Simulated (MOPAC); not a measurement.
**C2H10AlN (SMILES C[NH+](C)[AlH3-]): MNDO**

What is the adiabatic ionisation energy of C2H10AlN at MNDO? 

The calculation is run with MOPAC 23.2.5.

2 further runs of the same task are left out: 1 that didn't finish, 1 set aside as unsound or not needed.

## (1) Starting point

The species is C2H10AlN (14 atoms), meant as a singlet with charge 0. As SMILES, `C[NH+](C)[AlH3-]`. All atoms were displaced at random from a relaxed shape. The run starts from this shape.

Bond lengths: C1–N2 1.465 Å, N2–C3 1.449 Å, N2–Al4 2.054 Å, C1–H5 1.092 Å, C1–H6 1.099 Å, C1–H7 1.095 Å, N2–H8 1.024 Å, C3–H9 1.105 Å, C3–H10 1.086 Å, C3–H11 1.110 Å, Al4–H12 1.636 Å, Al4–H13 1.582 Å, Al4–H14 1.613 Å. Some angles: C1–N2–C3 112.5°, C1–N2–Al4 110.9°, C3–N2–Al4 111.2°, C1–N2–H8 107.9°, C3–N2–H8 108.2°, Al4–N2–H8 105.8°, N2–C1–H5 110.2°, N2–C1–H6 112.6°, N2–C1–H7 107.4°, N2–C3–H9 110.0°.

## (2) A geometry optimisation at MNDO

Input file mol.mop:

```
MNDO GNORM=0.01 SINGLET EF CHARGE=0 CYCLES=300 MULLIK PRECISE DISP AUX(PRECISION=6) T=10M THREADS=1
job C2H10AlN

C     -0.242830 +1     1.120240 +1    -0.931264 +1
N     -0.408104 +1     0.124843 +1     0.130939 +1
C      0.285941 +1     0.491350 +1     1.348690 +1
Al     0.162474 +1    -1.738536 +1    -0.516886 +1
H     -0.809226 +1     0.824334 +1    -1.816907 +1
H     -0.555220 +1     2.126724 +1    -0.618957 +1
H      0.818571 +1     1.141058 +1    -1.197648 +1
H     -1.407472 +1     0.051854 +1     0.342196 +1
H      1.375798 +1     0.514760 +1     1.169377 +1
H      0.120364 +1    -0.221303 +1     2.151067 +1
H     -0.013297 +1     1.489802 +1     1.730241 +1
H     -0.203770 +1    -2.594489 +1     0.828252 +1
H      1.697453 +1    -1.467464 +1    -0.789819 +1
H     -0.838767 +1    -1.906795 +1    -1.769745 +1
```

Started as:

```
$ mopac mol.mop
```

mol.out:

```text
MOPAC v23.2.5
MNDO CALCULATION RESULTS
[...]
 *  GNORM      - EXIT WHEN GRADIENT NORM DROPS BELOW 0.010
[...]
           Empirical Formula: C2 H10 N Al  =    14 atoms
      MOLECULAR POINT GROUP   :   Cs
[...]
 CYCLE:     1 TIME:   0.004 TIME LEFT: 10.00M  GRAD.:   122.182 HEAT:  25.33532
[...]
 CYCLE:    79 TIME:   0.000 TIME LEFT: 10.00M  GRAD.:     0.010 HEAT:  5.179090
[...]
     SCF FIELD WAS ACHIEVED
[...]
                              SUM =          5.17909 KCAL/MOL = FINAL HEAT OF FORMATION
          TOTAL ENERGY            =       -652.65136 EV
          ELECTRONIC ENERGY       =      -2417.47182 EV
          CORE-CORE REPULSION     =       1764.82046 EV
          COSMO AREA              =        131.00 SQUARE ANGSTROMS
          COSMO VOLUME            =        124.72 CUBIC ANGSTROMS
          GRADIENT NORM           =          0.00956          =       0.00255 PER ATOM
          IONIZATION POTENTIAL    =         10.342416 EV
          HOMO LUMO ENERGIES (EV) =        -10.342  1.154
          NO. OF FILLED LEVELS    =         13
          MOLECULAR WEIGHT        =         75.0892         POINT GROUP:  Cs
[...]
                             CARTESIAN COORDINATES
   1    C       -0.243506971     1.132152370    -0.965193015
   2    N       -0.373421035     0.111834021     0.117852675
   3    C        0.306100685     0.495433263     1.391436567
   4   Al        0.145155325    -1.733052442    -0.501507320
   5    H       -0.841688568     0.815844509    -1.847949062
   6    H       -0.617837938     2.129479022    -0.637325865
   7    H        0.819724108     1.238498036    -1.271041695
   8    H       -1.367298420     0.026135360     0.326454934
   9    H        1.405477293     0.556754036     1.240018696
  10    H        0.092582837    -0.268054239     2.171584937
  11    H       -0.053604385     1.480570165     1.768779317
  12    H       -0.180649677    -2.525137155     0.636581914
  13    H        1.532549685    -1.615624530    -0.795651614
[...]
              NET ATOMIC CHARGES AND DIPOLE CONTRIBUTIONS
  ATOM NO.   TYPE          CHARGE      No. of ELECS.   s-Pop       p-Pop
    1          C           0.115397        3.8846     1.23312     2.65148
    2          N          -0.198269        5.1983     1.54456     3.65371
    3          C           0.115394        3.8846     1.23312     2.65148
    4         Al           0.450046        2.5500     0.94272     1.60723
    5          H           0.037659        0.9623     0.96234
    6          H          -0.002476        1.0025     1.00248
    7          H           0.036502        0.9635     0.96350
    8          H           0.144948        0.8551     0.85505
    9          H           0.036552        0.9634     0.96345
   10          H           0.037598        0.9624     0.96240
   11          H          -0.002470        1.0025     1.00247
   12          H          -0.258532        1.2585     1.25853
[...]
 DIPOLE           X         Y         Z       TOTAL
 POINT-CHG.    -0.745     4.922     1.504     5.200
 HYBRID        -0.581     0.843     0.363     1.087
 SUM           -1.326     5.765     1.867     6.204
[...]
 * JOB ENDED NORMALLY *
[...]
```

Wall time 0.12 s (1 thread of Intel Xeon 6975P-C (Granite Rapids), shared host).

Step by step:

```
step  energy from the first frame kept (eV)  largest force (eV/Å)
   0                                 0.0000                2.4605
   4                                -0.7230                2.0285
   8                                -0.8305                1.0463
  12                                -0.8657                0.4711
  16                                -0.8724                0.0383
  20                                -0.8735                0.0298
  24                                -0.8739                0.0074
  28                                -0.8739                0.0059
  32                                -0.8739                0.0081
  36                                -0.8740                0.0076
  40                                -0.8740                0.0024
  44                                -0.8740                0.0016
  48                                -0.8740                0.0010
  52                                -0.8740                0.0007
  56                                -0.8740                0.0020
  60                                -0.8741                0.0017
  64                                -0.8741                0.0005
  68                                -0.8741                0.0003
  72                                -0.8741                0.0022
  76                                -0.8741                0.0004
  78                                -0.8741                0.0003
```

After the run. Bond lengths: C1–N2 1.494 Å, N2–C3 1.494 Å, N2–Al4 2.014 Å, C1–H5 1.112 Å, C1–H6 1.115 Å, C1–H7 1.111 Å, N2–H8 1.019 Å, C3–H9 1.111 Å, C3–H10 1.112 Å, C3–H11 1.115 Å, Al4–H12 1.424 Å, Al4–H13 1.423 Å, Al4–H14 1.424 Å. Some angles: C1–N2–C3 113.8°, C1–N2–Al4 112.4°, C3–N2–Al4 112.4°, C1–N2–H8 106.9°, C3–N2–H8 106.9°, Al4–N2–H8 103.7°, N2–C1–H5 109.5°, N2–C1–H6 111.6°, N2–C1–H7 110.4°, N2–C3–H9 110.4°.

## (3) The doublet cation: a structure relaxation at MNDO

Input file run.mop:

```
GNORM=0.05 CYCLES=300 DISP CHARGE=1 MNDO AUX(PRECISION=6) THREADS=1


C     -0.243507 1     1.132152 1    -0.965193 1
N     -0.373421 1     0.111834 1     0.117853 1
C      0.306101 1     0.495433 1     1.391437 1
Al     0.145155 1    -1.733052 1    -0.501507 1
H     -0.841689 1     0.815845 1    -1.847949 1
H     -0.617838 1     2.129479 1    -0.637326 1
H      0.819724 1     1.238498 1    -1.271042 1
H     -1.367298 1     0.026135 1     0.326455 1
H      1.405477 1     0.556754 1     1.240019 1
H      0.092583 1    -0.268054 1     2.171585 1
H     -0.053604 1     1.480570 1     1.768779 1
H     -0.180650 1    -2.525137 1     0.636582 1
H      1.532550 1    -1.615625 1    -0.795652 1
H     -0.711763 1    -1.915079 1    -1.624618 1
```

Started as:

```
$ mopac run.mop
```

run.out:

```text
MOPAC v23.2.5
MNDO CALCULATION RESULTS
[...]
 *  GNORM      - EXIT WHEN GRADIENT NORM DROPS BELOW 0.050
[...]
           Empirical Formula: C2 H10 N Al  =    14 atoms
      MOLECULAR POINT GROUP   :   Cs
[...]
 CYCLE:     1 TIME:   0.004 TIME LEFT:  2.00D  GRAD.:   109.622 HEAT:  235.9835
[...]
 CYCLE:    85 TIME:   0.000 TIME LEFT:  2.00D  GRAD.:     0.038 HEAT:  202.6461
[...]
     SCF FIELD WAS ACHIEVED
[...]
                              SUM =        202.64606 KCAL/MOL = FINAL HEAT OF FORMATION
          TOTAL ENERGY            =       -644.08839 EV
          ELECTRONIC ENERGY       =      -2400.06955 EV
          CORE-CORE REPULSION     =       1755.98116 EV
          COSMO AREA              =        129.40 SQUARE ANGSTROMS
          COSMO VOLUME            =        122.26 CUBIC ANGSTROMS
          GRADIENT NORM           =          0.03824          =       0.01022 PER ATOM
          IONIZATION POTENTIAL    =         14.223350 EV
          ALPHA SOMO LUMO (EV)    =        -14.223 -4.823
          BETA  SOMO LUMO (EV)    =        -17.171 -5.829
          NO. OF ALPHA ELECTRONS  =         13
          NO. OF BETA  ELECTRONS  =         12
          MOLECULAR WEIGHT        =         75.0892         POINT GROUP:  Cs
[...]
                             CARTESIAN COORDINATES
   1    C       -0.238441217     1.150680509    -0.977147345
   2    N       -0.359508840     0.111055793     0.110862082
   3    C        0.311666571     0.511172394     1.402652345
   4   Al        0.245167386    -1.627271252    -0.494262475
   5    H       -0.793153944     0.797816943    -1.875345623
   6    H       -0.676230721     2.120069915    -0.651796905
   7    H        0.830247530     1.306395975    -1.240879211
   8    H       -1.357375568     0.035153402     0.321097769
   9    H        1.404533532     0.637957883     1.242894668
  10    H        0.138696877    -0.285985009     2.160083372
  11    H       -0.110317489     1.463738473     1.792222989
  12    H       -0.619505439    -2.717357929     0.118214443
  13    H        1.583353767    -1.678677995    -0.861204156
[...]
              NET ATOMIC CHARGES AND DIPOLE CONTRIBUTIONS
  ATOM NO.   TYPE          CHARGE      No. of ELECS.   s-Pop       p-Pop
    1          C           0.098298        3.9017     1.24167     2.66003
    2          N          -0.271183        5.2712     1.54272     3.72846
    3          C           0.097837        3.9022     1.24167     2.66049
    4         Al           0.972467        2.0275     0.87799     1.14954
    5          H           0.044534        0.9555     0.95547
    6          H           0.056014        0.9440     0.94399
    7          H           0.058499        0.9415     0.94150
    8          H           0.173402        0.8266     0.82660
    9          H           0.058228        0.9418     0.94177
   10          H           0.044636        0.9554     0.95536
   11          H           0.056310        0.9437     0.94369
   12          H          -0.103595        1.1036     1.10359
[...]
 DIPOLE           X         Y         Z       TOTAL
 POINT-CHG.     0.055     0.190     0.026     0.199
 HYBRID        -1.236     0.346     0.403     1.346
 SUM           -1.182     0.536     0.429     1.367
[...]
                    (S**2)  =    0.756483
[...]
 * JOB ENDED NORMALLY *
[...]
```

Wall time 0.14 s (1 thread of Intel Xeon 6975P-C (Granite Rapids), shared host).

The path in brief:

```
step  energy from the first frame kept (eV)  largest force (eV/Å)
   0                                 0.0000                3.8914
   4                                -0.8625                1.4469
   8                                -1.0109                1.5886
  12                                -1.0976                0.4760
  16                                -1.1828                0.6061
  20                                -1.2002                0.7452
  24                                -1.2424                0.4767
  28                                -1.3217                0.5119
  32                                -1.4310                0.2868
  36                                -1.4383                0.0931
  40                                -1.4433                0.0522
  44                                -1.4442                0.0354
  48                                -1.4446                0.0128
  52                                -1.4449                0.0134
  56                                -1.4452                0.0140
  60                                -1.4454                0.0147
  64                                -1.4456                0.0107
  68                                -1.4456                0.0020
  72                                -1.4456                0.0023
  76                                -1.4456                0.0027
  80                                -1.4456                0.0029
  84                                -1.4456                0.0008
```

After the run. Bond lengths: C1–N2 1.510 Å, N2–C3 1.510 Å, N2–Al4 1.937 Å, C1–H5 1.113 Å, C1–H6 1.112 Å, C1–H7 1.112 Å, N2–H8 1.023 Å, C3–H9 1.112 Å, C3–H10 1.113 Å, C3–H11 1.112 Å, Al4–H12 1.520 Å, Al4–H13 1.389 Å, Al4–H14 1.520 Å. Some angles: C1–N2–C3 113.5°, C1–N2–Al4 111.6°, C3–N2–Al4 111.5°, C1–N2–H8 106.1°, C3–N2–H8 106.1°, Al4–N2–H8 107.6°, N2–C1–H5 108.9°, N2–C1–H6 111.0°, N2–C1–H7 110.2°, N2–C3–H9 110.1°.

## (4) Results

Level: MNDO.

```
                                                               quantity           value
                                   run 1, MNDO: total energy at the end    -23.98450 Eh
                                             run 1, MNDO: dipole moment          6.20 D
                                               run 1, MNDO: HOMO energy       -10.34 eV
                                               run 1, MNDO: LUMO energy         1.15 eV
                                             run 1, MNDO: HOMO–LUMO gap        11.50 eV
                                         run 1, MNDO: heat of formation    5.2 kcal/mol
                                doublet cation: total energy at the end    -23.66981 Eh
                             doublet cation: HOMO energy (over α and β)       -14.22 eV
                             doublet cation: LUMO energy (over α and β)        -5.83 eV
                                      doublet cation: heat of formation  202.6 kcal/mol
                                                   doublet cation: ⟨S²⟩           0.756
adiabatic ionisation energy (to the doublet cation, no zero-point term)        8.563 eV
```

In words: The adiabatic ionisation energy (to the doublet cation, no zero-point term) is 8.56 eV (197 kcal/mol). The optimisation (run 1, MNDO) took 78 steps and changed the energy by -0.874 eV. The optimisation (doublet cation) took 84 steps and changed the energy by -1.446 eV.
